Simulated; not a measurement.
# Bi3H2: from a guess to a relaxed structure, part 2 of 4

Where does this trial cell of Bi3H2 go when cell and atoms are let free?

DFT PBE, scalar-relativistic, plane waves, PAW. Earlier steps stand in the parts before.

**3. A loose first relaxation**

The input, input.yaml:

```yaml
crystal:
  lattice:
    - [6.37093, 0.0, 0.0]
    - [0.0, 8.581084, 0.0]
    - [0.0, 0.0, 14.0]
  atoms:
    - { symbol: Bi, position: [0.5, 0.72810771, 0.5] }
    - { symbol: Bi, position: [0.5, 0.27189229, 0.5] }
    - { symbol: Bi, position: [0.0, 0.0, 0.5] }
    - { symbol: H, position: [0.5, 0.0, 0.5] }
    - { symbol: H, position: [0.5, 0.5, 0.5] }
  periodic: [true, true, false]
basis:
  ecutwfc: 420
kpoints:
  mp_grid: { grid: [4, 2, 1] }
hamiltonian:
  xc: pbe
scf:
  occupations: { method: gaussian, width: 0.1 }
  lower_state_search: "off"
output:
  forces: true
  stress: true
  eigenvalues: true
relax:
  adjacent_minimum: "off"
  f_tol: 0.04
  max_steps: 70
  cell: { stress_2d_tol: 0.16 }
```

Command:

```console
$ dft run input.yaml --threads 1 --pin off --max-ram 2560MiB --backend cpu --events-out ev --progress --plain --runs-dir out
```

Log:

```text
Warning: crystal.periodic: the lattice vector that does not repeat stood 0.000° off the slab's normal, 14.000 Å along it as the deck builds it. The run solves the slab on a vector along the normal, 23.800 Å long, with every atom where it was (on the deck's vector they left 14.00 Å outside them, and the widest stretch free of ions among them is 0.00 Å). A fractional position that the run reports is one of the run's cell, which starts as this one, and not of the deck's: it goes into a deck with that cell's vectors. The slab on that cell runs as it stands in a deck that lists each atom with its symbol and moment, types crystal.periodic and leaves out crystal.checkpoint, crystal.saddle_side, crystal.structure_sha256, crystal.space_group, crystal.setting, crystal.reduce_to_primitive, crystal.supercell, crystal.defects and each atom's wyckoff. Where those keys changed the vectors of the plane, lay the indices of each lattice_plane and lattice_line anew on these rows. Along the normal they count this vector already. An outside_sphere can name other atoms there (type this run's as sites). In the order of the run's atom list the slab is: crystal.lattice: [[6.37093, 0.0, 0.0], [0.0, 8.581084, 0.0], [0.0, 0.0, 23.8]]; position: [0.5, 0.72810771, 0.2941176470588235]; position: [0.5, 0.27189229, 0.2941176470588235]; position: [0.0, 0.0, 0.2941176470588235]; position: [0.5, 0.0, 0.2941176470588235]; position: [0.5, 0.5, 0.2941176470588235];
Warning: RAYON_NUM_THREADS=1 ignored (pool sized by the plan → 1); use --threads N
crystal.periodic: the lattice vector that does not repeat stood 0.000° off the slab's normal, 14.000 Å along it as the deck builds it. The run solves the slab on a vector along the normal, 23.800 Å long, with every atom where it was (on the deck's vector they left 14.00 Å outside them, and the widest stretch free of ions among them is 0.00 Å). A fractional position that the run reports is one of the run's cell, which starts as this one, and not of the deck's: it goes into a deck with that cell's vectors. The slab on that cell runs as it stands in a deck that lists each atom with its symbol and moment, types crystal.periodic and leaves out crystal.checkpoint, crystal.saddle_side, crystal.structure_sha256, crystal.space_group, crystal.setting, crystal.reduce_to_primitive, crystal.supercell, crystal.defects and each atom's wyckoff. Where those keys changed the vectors of the plane, lay the indices of each lattice_plane and lattice_line anew on these rows. Along the normal they count this vector already. An outside_sphere can name other atoms there (type this run's as sites). In the order of the run's atom list the slab is: crystal.lattice: [[6.37093, 0.0, 0.0], [0.0, 8.581084, 0.0], [0.0, 0.0, 23.8]]; position: [0.5, 0.72810771, 0.2941176470588235]; position: [0.5, 0.27189229, 0.2941176470588235]; position: [0.0, 0.0, 0.2941176470588235]; position: [0.5, 0.0, 0.2941176470588235]; position: [0.5, 0.5, 0.2941176470588235];
Engine: dft, x86_64-unknown-linux-gnu
Pseudopotentials: kind: paw
Pseudopotential: Bi, paw, valence charge 15, recommended cutoff 420 eV (normal), Bi.paw
Pseudopotential: H, paw, valence charge 1, recommended cutoff 420 eV (normal), H.paw
Functional definition: PBE
  parameter kappa = 0.804
  parameter beta = 0.06672455060314922
  exchange = pbe_x(kappa = kappa, mu = beta*pi^2/3)
  correlation = pbe_c(beta = beta)
Crystal: 5 atoms, lattice volume = 1301.134 Å³
Basis set: ecut = 420 eV, 25475 PW (Γ), exchange–correlation on 90×120×320 points (8 copies of the dense FFT grid, shifted against one another)
Bands: 29, of which v1, the nominal top of the filled ones, is band 24 counted from 1 (23 counted from 0)
Symmetry: 8 space group operations
Space group: Pmmm (ITA 47), of the structure as read, at distance tolerance 1.1e-4 Å
k-points: 6 of 8
Non-local potential: Bi, projectors of the file, l = 0: 2, l = 1: 2, l = 2: 2, l = 3: 2
Non-local potential: H, projectors of the file, l = 0: 2, l = 1: 1
PAW form: soft (Blöchl's): semilocal exchange-correlation on the pseudo side does not see the compensation charge
PAW one-centre angular grid: Bi, 590 points (default); XC on 64 Gauss nodes
PAW one-centre angular grid: H, 110 points (default); XC on 64 Gauss nodes
Initial density: superposition of atomic densities (neutral atoms: chi_scale 0, normalization atom), corrected by the library's trained network
Initial wavefunctions: pseudopotential atomic-orbital guess
Functional: x = pbe(κ = 0.804, μ = 0.2195149727645171), c = pbe(β = 0.06672455060314922)
SCF iter   1: F=—  HF=-37215.157897 eV  |F-HF|=—  |Δ(HF+E_count)|=         —  Δρ=3.30e-3  dr2=2.46e-1  ethr=1.77e-3  ⟨swp⟩=10.7  Hψ=926  notcnv=0
preconditioner: auto → LDOS  [insulator: Δε(μ)=0.157 eV  Ē_g=3.315 eV  σ=0.100 eV  W_gap=0.58  n_scr=88 (ndim 8)  ℏωp=3.4 eV  f_vac=0.790  D(μ)=4.41/eV (n_scr^D=10)  ε∞_Penn≈2.1  β→1.0]
SCF iter   2: F=—  HF=-37215.111011 eV  |F-HF|=—  |Δ(HF+E_count)|=   4.69e-2  Δρ=1.90e-3  dr2=7.08e-2  ethr=5.23e-4  ⟨swp⟩=3.3  Hψ=312  notcnv=0  defer=1
SCF iter   3: F=—  HF=-37215.102677 eV  |F-HF|=—  |Δ(HF+E_count)|=   8.33e-3  Δρ=5.08e-4  dr2=6.53e-3  ethr=1.51e-4  ⟨swp⟩=3.0  Hψ=256  notcnv=0  defer=1
SCF iter   4: F=—  HF=-37215.101429 eV  |F-HF|=—  |Δ(HF+E_count)|=   1.25e-3  Δρ=1.57e-4  dr2=1.37e-3  ethr=1.39e-5  ⟨swp⟩=3.8  Hψ=358  notcnv=0  defer=1
SCF iter   5: F=—  HF=-37215.101447 eV  |F-HF|=—  |Δ(HF+E_count)|=   1.74e-5  Δρ=1.57e-4  dr2=5.46e-4  ethr=2.91e-6  ⟨swp⟩=2.0  Hψ=187  notcnv=0  defer=1
SCF iter   6: F=—  HF=-37215.101396 eV  |F-HF|=—  |Δ(HF+E_count)|=   5.01e-5  Δρ=6.13e-5  dr2=7.94e-5  ethr=1.16e-6  ⟨swp⟩=1.5  Hψ=176  notcnv=0  defer=1
SCF iter   7: F=—  HF=-37215.101315 eV  |F-HF|=—  |Δ(HF+E_count)|=   8.16e-5  Δρ=2.18e-5  dr2=1.18e-5  ethr=1.69e-7  ⟨swp⟩=2.0  Hψ=204  notcnv=0  defer=1
SCF iter   8: F=—  HF=-37215.101316 eV  |F-HF|=—  |Δ(HF+E_count)|=   9.36e-7  Δρ=9.57e-6  dr2=2.04e-6  ethr=2.52e-8  ⟨swp⟩=3.0  Hψ=354  notcnv=0  defer=1
SCF iter   9: F=—  HF=-37215.101315 eV  |F-HF|=—  |Δ(HF+E_count)|=   3.31e-7  Δρ=5.67e-6  dr2=7.27e-7  ethr=4.34e-9  ⟨swp⟩=2.5  Hψ=292  notcnv=0  defer=1
SCF iter  10: F=-37215.101315 eV  HF=-37215.101315 eV  |F-HF|=1.29e-8  |Δ(HF+E_count)|=   1.27e-8  Δρ=1.16e-6  dr2=3.28e-8  ethr=2.13e-10  ⟨swp⟩=10.2  Hψ=927  notcnv=0
SCF 1 converged in 10 iterations: F = -37215.101315 eV  dr2 = 3.28e-8
relax step   1: F+E_penalty+E_count = -37215.10131535 eV  Δ(F+E_penalty+E_count) = +0.000e0 eV  max|allowed force component| = 1.148e0 eV/Å  Δτ_max = 0.0000 Å  P = -1.766 N/m  Ω = 1301.134 Å³  fix = [c, alpha, beta]  reactions: c +0.000 N/m  (10 SCF iters, dr2 threshold 1.00e-7 eV, accepted)
Crystal: 5 atoms, lattice volume = 1256.991 Å³
Basis set: ecut = 420 eV, 24583 PW (Γ), exchange–correlation on 90×120×320 points (8 copies of the dense FFT grid, shifted against one another)
Initial density: handed on by an earlier stage of this run
Initial wavefunctions: those handed on with the density
iter 1 solved again at ethr=1.11e-4 eV; its pass at ethr=3.10e-3 eV (dr2=5.24e-2 eV) is discarded
SCF iter   1: F=—  HF=-37215.653585 eV  |F-HF|=—  |Δ(HF+E_count)|=         —  Δρ=1.42e-3  dr2=5.05e-2  ethr=1.11e-4  ⟨swp⟩=2.8  Hψ=1161  notcnv=0
preconditioner: auto → LDOS  [metal: Δε(μ)=0.042 eV  Ē_g=3.445 eV  σ=0.100 eV  W_gap=0.23  n_scr=88 (ndim 8)  ℏωp=3.5 eV  f_vac=0.794  D(μ)=10.28/eV (n_scr^D=32)  β→1.0]
SCF iter   2: F=—  HF=-37215.651123 eV  |F-HF|=—  |Δ(HF+E_count)|=   2.46e-3  Δρ=6.85e-4  dr2=7.72e-3  ethr=1.07e-4  ⟨swp⟩=2.0  Hψ=323  notcnv=0
SCF iter   3: F=—  HF=-37215.652175 eV  |F-HF|=—  |Δ(HF+E_count)|=   1.05e-3  Δρ=4.27e-4  dr2=5.60e-3  ethr=1.64e-5  ⟨swp⟩=2.8  Hψ=338  notcnv=0
SCF iter   4: F=—  HF=-37215.651146 eV  |F-HF|=—  |Δ(HF+E_count)|=   1.03e-3  Δρ=1.97e-4  dr2=1.02e-3  ethr=1.19e-5  ⟨swp⟩=2.2  Hψ=292  notcnv=0
SCF iter   5: F=—  HF=-37215.651083 eV  |F-HF|=—  |Δ(HF+E_count)|=   6.29e-5  Δρ=1.50e-4  dr2=5.85e-4  ethr=2.16e-6  ⟨swp⟩=2.0  Hψ=254  notcnv=0
SCF iter   6: F=—  HF=-37215.650998 eV  |F-HF|=—  |Δ(HF+E_count)|=   8.52e-5  Δρ=9.25e-5  dr2=1.71e-4  ethr=1.24e-6  ⟨swp⟩=2.0  Hψ=187  notcnv=0
SCF iter   7: F=—  HF=-37215.650925 eV  |F-HF|=—  |Δ(HF+E_count)|=   7.22e-5  Δρ=3.15e-5  dr2=2.05e-5  ethr=3.63e-7  ⟨swp⟩=2.8  Hψ=268  notcnv=0
SCF iter   8: F=—  HF=-37215.650927 eV  |F-HF|=—  |Δ(HF+E_count)|=   1.77e-6  Δρ=1.35e-5  dr2=4.80e-6  ethr=4.36e-8  ⟨swp⟩=2.2  Hψ=243  notcnv=0
SCF iter   9: F=-37215.650929 eV  HF=-37215.650929 eV  |F-HF|=3.28e-7  |Δ(HF+E_count)|=   1.80e-6  Δρ=3.17e-6  dr2=2.08e-7  ethr=1.06e-9  ⟨swp⟩=11.0  Hψ=1054  notcnv=0
SCF 2 converged in 9 iterations: F = -37215.650929 eV  dr2 = 2.08e-7
relax step   2: F+E_penalty+E_count = -37215.65092936 eV  Δ(F+E_penalty+E_count) = -5.496e-1 eV  max|allowed force component| = 4.515e-1 eV/Å  Δτ_max = 0.1933 Å  P = -1.862 N/m  Ω = 1256.991 Å³  energy of the carried Pulay correction = +1.486e-3 eV  fix = [c, alpha, beta]  reactions: c +0.000 N/m  (9 SCF iters, dr2 threshold 5.00e-7 eV, accepted)
Crystal: 5 atoms, lattice volume = 1166.380 Å³
Basis set: ecut = 420 eV, 22763 PW (Γ), exchange–correlation on 90×120×320 points (8 copies of the dense FFT grid, shifted against one another)
iter 1 solved again at ethr=1.43e-4 eV; its pass at ethr=3.10e-3 eV (dr2=6.72e-2 eV) is discarded
SCF iter   1: F=—  HF=-37216.125304 eV  |F-HF|=—  |Δ(HF+E_count)|=         —  Δρ=1.96e-3  dr2=6.75e-2  ethr=1.43e-4  ⟨swp⟩=2.0  Hψ=1355  notcnv=0
preconditioner: auto → LDOS  [metal: Δε(μ)=0.044 eV  Ē_g=3.797 eV  σ=0.100 eV  W_gap=0.24  n_scr=86 (ndim 8)  ℏωp=3.6 eV  f_vac=0.795  D(μ)=10.42/eV (n_scr^D=32)  β→1.0]
SCF iter   2: F=—  HF=-37216.118305 eV  |F-HF|=—  |Δ(HF+E_count)|=   7.00e-3  Δρ=7.58e-4  dr2=7.97e-3  ethr=1.43e-4  ⟨swp⟩=2.3  Hψ=277  notcnv=0
SCF iter   3: F=—  HF=-37216.119345 eV  |F-HF|=—  |Δ(HF+E_count)|=   1.04e-3  Δρ=4.21e-4  dr2=2.49e-3  ethr=1.70e-5  ⟨swp⟩=3.0  Hψ=353  notcnv=0
SCF iter   4: F=—  HF=-37216.119170 eV  |F-HF|=—  |Δ(HF+E_count)|=   1.75e-4  Δρ=1.25e-4  dr2=2.95e-4  ethr=5.29e-6  ⟨swp⟩=2.2  Hψ=318  notcnv=0
SCF iter   5: F=—  HF=-37216.119115 eV  |F-HF|=—  |Δ(HF+E_count)|=   5.45e-5  Δρ=7.74e-5  dr2=8.66e-5  ethr=6.27e-7  ⟨swp⟩=2.8  Hψ=346  notcnv=0
SCF iter   6: F=—  HF=-37216.119116 eV  |F-HF|=—  |Δ(HF+E_count)|=   3.44e-7  Δρ=5.48e-5  dr2=6.47e-5  ethr=1.84e-7  ⟨swp⟩=2.2  Hψ=293  notcnv=0
SCF iter   7: F=—  HF=-37216.119112 eV  |F-HF|=—  |Δ(HF+E_count)|=   3.79e-6  Δρ=4.28e-5  dr2=4.22e-5  ethr=1.38e-7  ⟨swp⟩=1.8  Hψ=217  notcnv=0
SCF iter   8: F=—  HF=-37216.119108 eV  |F-HF|=—  |Δ(HF+E_count)|=   3.53e-6  Δρ=2.66e-5  dr2=1.57e-5  ethr=8.98e-8  ⟨swp⟩=2.3  Hψ=239  notcnv=0
SCF iter   9: F=—  HF=-37216.119106 eV  |F-HF|=—  |Δ(HF+E_count)|=   2.15e-6  Δρ=9.11e-6  dr2=1.41e-6  ethr=3.35e-8  ⟨swp⟩=3.8  Hψ=370  notcnv=0
SCF iter  10: F=-37216.119108 eV  HF=-37216.119107 eV  |F-HF|=6.36e-8  |Δ(HF+E_count)|=   1.25e-6  Δρ=1.46e-6  dr2=6.15e-8  ethr=1.06e-9  ⟨swp⟩=11.2  Hψ=993  notcnv=0
SCF 3 converged in 10 iterations: F = -37216.119108 eV  dr2 = 6.15e-8
relax step   3: F+E_penalty+E_count = -37216.11910755 eV  Δ(F+E_penalty+E_count) = -4.682e-1 eV  max|allowed force component| = 5.362e-1 eV/Å  Δτ_max = 0.1379 Å  P = -1.213 N/m  Ω = 1166.380 Å³  energy of the carried Pulay correction = +4.705e-3 eV  fix = [c, alpha, beta]  reactions: c +0.000 N/m  (10 SCF iters, dr2 threshold 5.00e-7 eV, accepted)
[... from here on, the SCF cycles and remarks between the steps are left out ...]
relax step   4: F+E_penalty+E_count = -37216.50199624 eV  Δ(F+E_penalty+E_count) = -3.829e-1 eV  max|allowed force component| = 2.485e-1 eV/Å  Δτ_max = 0.0665 Å  P = -0.990 N/m  Ω = 1097.030 Å³  energy of the carried Pulay correction = +7.333e-3 eV  fix = [c, alpha, beta]  reactions: c +0.000 N/m  (11 SCF iters, dr2 threshold 5.00e-7 eV, accepted)
relax step   5: F+E_penalty+E_count = -37216.76083428 eV  Δ(F+E_penalty+E_count) = -2.588e-1 eV  max|allowed force component| = 1.239e-1 eV/Å  Δτ_max = 0.0522 Å  P = -0.427 N/m  Ω = 1029.642 Å³  energy of the carried Pulay correction = +1.004e-2 eV  fix = [c, alpha, beta]  reactions: c +0.000 N/m  (8 SCF iters, dr2 threshold 5.00e-7 eV, accepted)
relax step   6: F+E_penalty+E_count = -37216.90144554 eV  Δ(F+E_penalty+E_count) = -1.406e-1 eV  max|allowed force component| = 7.040e-2 eV/Å  Δτ_max = 0.0541 Å  P = -0.071 N/m  Ω = 986.253 Å³  energy of the carried Pulay correction = +1.186e-2 eV  fix = [c, alpha, beta]  reactions: c +0.000 N/m  (8 SCF iters, dr2 threshold 5.00e-7 eV, accepted)
relax step   7: F+E_penalty+E_count = -37216.99387582 eV  Δ(F+E_penalty+E_count) = -9.243e-2 eV  max|allowed force component| = 3.573e-1 eV/Å  Δτ_max = 0.0538 Å  P = -0.144 N/m  Ω = 955.251 Å³  energy of the carried Pulay correction = +1.321e-2 eV  fix = [c, alpha, beta]  reactions: c +0.000 N/m  (8 SCF iters, dr2 threshold 4.38e-7 eV, accepted)
relax step   8: F+E_penalty+E_count = -37217.20816005 eV  Δ(F+E_penalty+E_count) = -2.143e-1 eV  max|allowed force component| = 4.832e-2 eV/Å  Δτ_max = 0.1080 Å  P = -0.193 N/m  Ω = 914.109 Å³  energy of the carried Pulay correction = +1.506e-2 eV  fix = [c, alpha, beta]  reactions: c +0.000 N/m  (6 SCF iters, dr2 threshold 5.00e-7 eV, accepted)
relax step   9: F+E_penalty+E_count = -37217.17790133 eV  Δ(F+E_penalty+E_count) = +3.026e-2 eV  max|allowed force component| = 1.061e-1 eV/Å  Δτ_max = 0.0129 Å  P = +0.536 N/m  Ω = 877.927 Å³  energy of the carried Pulay correction = +1.674e-2 eV  fix = [c, alpha, beta]  (7 SCF iters, dr2 threshold 4.71e-7 eV, rejected (line search))
relax step  10: F+E_penalty+E_count = -37217.20674660 eV  Δ(F+E_penalty+E_count) = +1.413e-3 eV  max|allowed force component| = 2.526e-1 eV/Å  Δτ_max = 0.0452 Å  P = +0.103 N/m  Ω = 902.373 Å³  energy of the carried Pulay correction = +1.560e-2 eV  fix = [c, alpha, beta]  (11 SCF iters, rejected (line search))
relax step  11: F+E_penalty+E_count = -37217.21516686 eV  Δ(F+E_penalty+E_count) = -7.007e-3 eV  max|allowed force component| = 1.212e-2 eV/Å  Δτ_max = 0.0059 Å  P = -0.090 N/m  Ω = 908.533 Å³  energy of the carried Pulay correction = +1.531e-2 eV  fix = [c, alpha, beta]  reactions: c +0.000 N/m  (9 SCF iters, accepted)
relax step  12: F+E_penalty+E_count = -37217.21808357 eV  Δ(F+E_penalty+E_count) = -2.917e-3 eV  max|allowed force component| = 2.295e-3 eV/Å  Δτ_max = 0.0034 Å  P = -0.009 N/m  Ω = 903.453 Å³  energy of the carried Pulay correction = +1.555e-2 eV  fix = [c, alpha, beta]  reactions: c +0.000 N/m  (6 SCF iters, dr2 threshold 1.26e-7 eV, accepted)
Basis set: ecut = 420 eV, 17685 PW (Γ), exchange–correlation on 60×120×320 points (8 copies of the dense FFT grid, shifted against one another)
Initial wavefunctions: pseudopotential atomic-orbital guess (no wavefunctions were taken with the density)
iter 1 solved again at ethr=8.01e-7 eV; its pass at ethr=3.10e-3 eV (dr2=3.77e-4 eV) is discarded
SCF iter   1: F=—  HF=-37217.212113 eV  |F-HF|=—  |Δ(HF+E_count)|=         —  Δρ=9.34e-5  dr2=1.02e-5  ethr=8.01e-7  ⟨swp⟩=6.0  Hψ=1794  notcnv=0
preconditioner: auto → LDOS  [metal: Δε(μ)=0.102 eV  Ē_g=4.706 eV  σ=0.100 eV  W_gap=0.48  n_scr=74 (ndim 8)  ℏωp=4.1 eV  f_vac=0.783  D(μ)=8.92/eV (n_scr^D=28)  β→1.0]
SCF iter   2: F=—  HF=-37217.213441 eV  |F-HF|=—  |Δ(HF+E_count)|=   1.33e-3  Δρ=1.45e-5  dr2=1.27e-6  ethr=2.16e-8  ⟨swp⟩=3.2  Hψ=391  notcnv=0
SCF iter   3: F=—  HF=-37217.213396 eV  |F-HF|=—  |Δ(HF+E_count)|=   4.53e-5  Δρ=4.77e-6  dr2=1.88e-7  ethr=2.69e-9  ⟨swp⟩=3.3  Hψ=441  notcnv=0
SCF iter   4: F=—  HF=-37217.213397 eV  |F-HF|=—  |Δ(HF+E_count)|=   1.71e-6  Δρ=1.06e-6  dr2=1.40e-8  ethr=4.01e-10  ⟨swp⟩=2.3  Hψ=339  notcnv=0
SCF iter   5: F=—  HF=-37217.213398 eV  |F-HF|=—  |Δ(HF+E_count)|=   1.87e-7  Δρ=3.93e-7  dr2=2.16e-9  ethr=2.97e-11  ⟨swp⟩=2.7  Hψ=333  notcnv=0
SCF iter   6: F=-37217.213398 eV  HF=-37217.213398 eV  |F-HF|=3.85e-9  |Δ(HF+E_count)|=   1.79e-8  Δρ=1.10e-7  dr2=1.69e-10  ethr=1.09e-12  ⟨swp⟩=14.0  Hψ=1158  notcnv=0
SCF 13 converged in 6 iterations: F = -37217.213398 eV  dr2 = 1.69e-10
relax step  13: F+E_penalty+E_count = -37217.21339753 eV  Δ(F+E_penalty+E_count) = +4.686e-3 eV  max|allowed force component| = 2.370e-3 eV/Å  Δτ_max = 0.0000 Å  P = -0.017 N/m  Ω = 903.453 Å³  fix = [c, alpha, beta]  reactions: c +0.000 N/m  stress off target by 4.33e-2 N/m on what of the cell is left free  SCF on the basis re-selected at this cell (its energy is not comparable with the rows above)  (6 SCF iters)
basis re-selected at this cell: Δ(F+E_penalty+E_count) = +4.686e-3 eV, ΔP = -0.008 N/m vs the last step (what re-selecting the basis moved, of the pressure what is left beyond the Pulay correction that the steps carried, after the strain that the cell walked since its last selection, with what the two solves' SCF thresholds leave and, on support functions, any second-order correction that the steps lacked; it is no measure of the basis error at this ecutwfc). The dense FFT grid was sized anew with the basis: this SCF ran on 30×60×160 points, the steps before it on 45×60×160, so part of this shift can come from that change (see relax.cell in the input reference). This SCF's stress stands 4.33e-2 N/m from its target on what of the cell is left free (relax.cell.stress_2d_tol is 1.60e-1 N/m) and its largest allowed force component is 2.37e-3 eV/Å (relax.f_tol is 4.00e-2 eV/Å): within both
SCF converged after 6 iterations
Free energy (F): -37217.213398 eV
Harris-Foulkes:  -37217.213398 eV  (|F-HF|=3.85e-9)
Internal energy: -37217.168798 eV  (E = F + TS)
E sigma→0 (E₀):  -37217.191098 eV
Entropy (-TS):   -0.044599 eV (-8.920 meV/atom)
Fermi energy:    -4.716683 eV
--- Per-component energies (eV) ---
  E_band       = -987.992293
  E_kinetic    = 929.542546
  E_local      = -33077.676413  (includes V_loc(G=0)·N_el)
  E_nonlocal   = 1682.564296
  E_hartree    = 15393.643837
  E_xc         = -467.962112
  E_vxc        = -450.495052  (∫ρ·V_xc dr)
  E_paw        = -31990.156744  (= ΣΔE_a)
  E_vpaw       = -859.210566  (= ΣTr[D̂ρ^β])
  E_aug_tail   = -0.003492  (compensation charges beyond the density's cutoff)
  E_ewald      = 10312.879285
  E_smearing   = -0.044599  (= −TS)
  E_closure    = 0.000000  (closes the sum)
  Σ components = -37217.213398   (vs F -37217.213398, Δ=0.00e0)
--- Forces (eV/Å), atoms counted from 1 ---
  atom   1  Bi     0.00000000     0.00236998     0.00000000
  atom   2  Bi     0.00000000    -0.00236998     0.00000000
  atom   3  Bi     0.00000000     0.00000000     0.00000000
  atom   4  H      0.00000000     0.00000000     0.00000000
  atom   5  H     -0.00000000     0.00000000     0.00000000
  max |Σ_I F_I| component: 1.97e-31 eV/Å
--- 2D stress c σ (N/m, compression-positive) ---
       -0.043269       0.000000       0.000000
        0.000000       0.008853       0.000000
        0.000000       0.000000       0.000000
  P = ½ c Tr σ = -0.0172 N/m
--- Band table (eV; the first three rows and the last of 6) ---
  k-point 0: bands = ["-27.5795", "-27.5428", "-27.4613", "-27.4589", "-27.3911", "-27.3885", "-27.3861", "-27.3436", "-27.3371", "-27.3343", "-27.3148", "-27.2677", "-27.2440", "-27.2356", "-27.2331", "-16.8896", "-15.1325", "-14.3790", "-8.6022", "-6.4992", "-6.2730", "-5.9031", "-5.6073", "-4.9474", "-3.8462", "-3.6945", "-2.1006", "-1.8203", "-1.2611"]
  k-point 1: bands = ["-27.5828", "-27.5088", "-27.5013", "-27.4560", "-27.3962", "-27.3841", "-27.3805", "-27.3432", "-27.3403", "-27.3347", "-27.3099", "-27.2682", "-27.2439", "-27.2352", "-27.2334", "-16.7723", "-15.7070", "-13.6498", "-9.4047", "-6.6987", "-6.3689", "-5.8319", "-5.4042", "-4.0241", "-3.8078", "-3.3137", "-1.8274", "-1.6570", "-1.0777"]
  k-point 2: bands = ["-27.5475", "-27.5228", "-27.4891", "-27.4553", "-27.3919", "-27.3865", "-27.3613", "-27.3588", "-27.3450", "-27.3404", "-27.3154", "-27.2630", "-27.2482", "-27.2451", "-27.2301", "-16.4741", "-14.9383", "-14.4968", "-10.1725", "-6.8838", "-6.8409", "-6.0588", "-4.8010", "-4.6990", "-4.6597", "-3.9770", "-1.2120 (-1.2120°)", "-0.7158", "-0.4670"]
  k-point 5: bands = ["-27.5239", "-27.5043", "-27.4649", "-27.4585", "-27.4118", "-27.3918", "-27.3850", "-27.3574", "-27.3379", "-27.3294", "-27.3276", "-27.2617", "-27.2593", "-27.2456", "-27.2230", "-15.3581", "-15.1784", "-15.0582", "-10.1931", "-8.7653", "-7.9161", "-5.2455", "-4.8296", "-4.8068", "-4.6712", "-2.6989", "-1.5757", "-0.0183", "0.0848"]
  ° read free of the cell's end (the report's vacuum.weakly_bound_levels)
--- Relaxed structure (12 steps of the walk, 10 accepted, 1 SCFs on fresh bases) ---
  F+E_penalty+E_count = -37217.21339753 eV   max|allowed force component| = 2.370e-3 eV/Å   (the final SCF, on the basis selected at the relaxed cell)
  cell:  # Å, volume = 903.4530 Å³
    - [4.3339955160785175, 0.0, 0.0]
    - [0.0, 8.758709900953253, 0.0]
    - [0.0, 0.0, 23.8]
  atoms:
    - { symbol: Bi, position: [0.5, 0.7279924284152406, 0.2941176470588235] }
    - { symbol: Bi, position: [0.5, 0.27200757158475947, 0.2941176470588235] }
    - { symbol: Bi, position: [-1.0743151136998552e-34, 1.617253462128381e-19, 0.2941176470588235] }
    - { symbol: H, position: [0.5, 1.617253462128381e-19, 0.2941176470588235] }
    - { symbol: H, position: [0.5, 0.5, 0.2941176470588235] }
```

It took 6.7 min on 1 thread of Intel Xeon at 2.70GHz, shared host; peak memory 1 GiB.

Step by step:

| step | energy from step 1 (eV/cell) | largest force component (eV/Å) | area (Å²) |
| --- | --- | --- | --- |
| 1 | 0.0000 | 1.1481 | 54.669 |
| 2 | -0.5496 | 0.4515 | 52.815 |
| 3 | -1.0178 | 0.5362 | 49.008 |
| 4 | -1.4007 | 0.2485 | 46.094 |
| 5 | -1.6595 | 0.1239 | 43.262 |
| 6 | -1.8001 | 0.0704 | 41.439 |
| 7 | -1.8926 | 0.3573 | 40.137 |
| 8 | -2.1068 | 0.0483 | 38.408 |
| 9 | -2.0766 | 0.1061 | 36.888 |
| 10 | -2.1054 | 0.2526 | 37.915 |
| 11 | -2.1139 | 0.0121 | 38.174 |
| 12 | -2.1168 | 0.0023 | 37.960 |
| 13 | -2.1121 | 0.0024 | 37.960 |

Step 1 is the start. The plane-wave basis is chosen anew at step 13, where the geometry repeats and the energy can jump. Not accepted: steps 9, 10. The program itself set the box along c to 23.8 Å, to cut off the images.

|  | before | after |
| --- | --- | --- |
| a (Å) | 6.371 | 4.334 |
| b (Å) | 8.581 | 8.759 |
| γ (°) | 90.0 | 90.0 |
| area (Å²/atom) | 10.93 | 7.59 |
| thickness between outermost nuclei (Å) | 0.00 | 0.00 |
| shortest distance (Å) | 1.957 | 1.997 |
| layer group | pmmm (No. 37) | pmmm (No. 37) |

(Continued in part 3 of 4.)
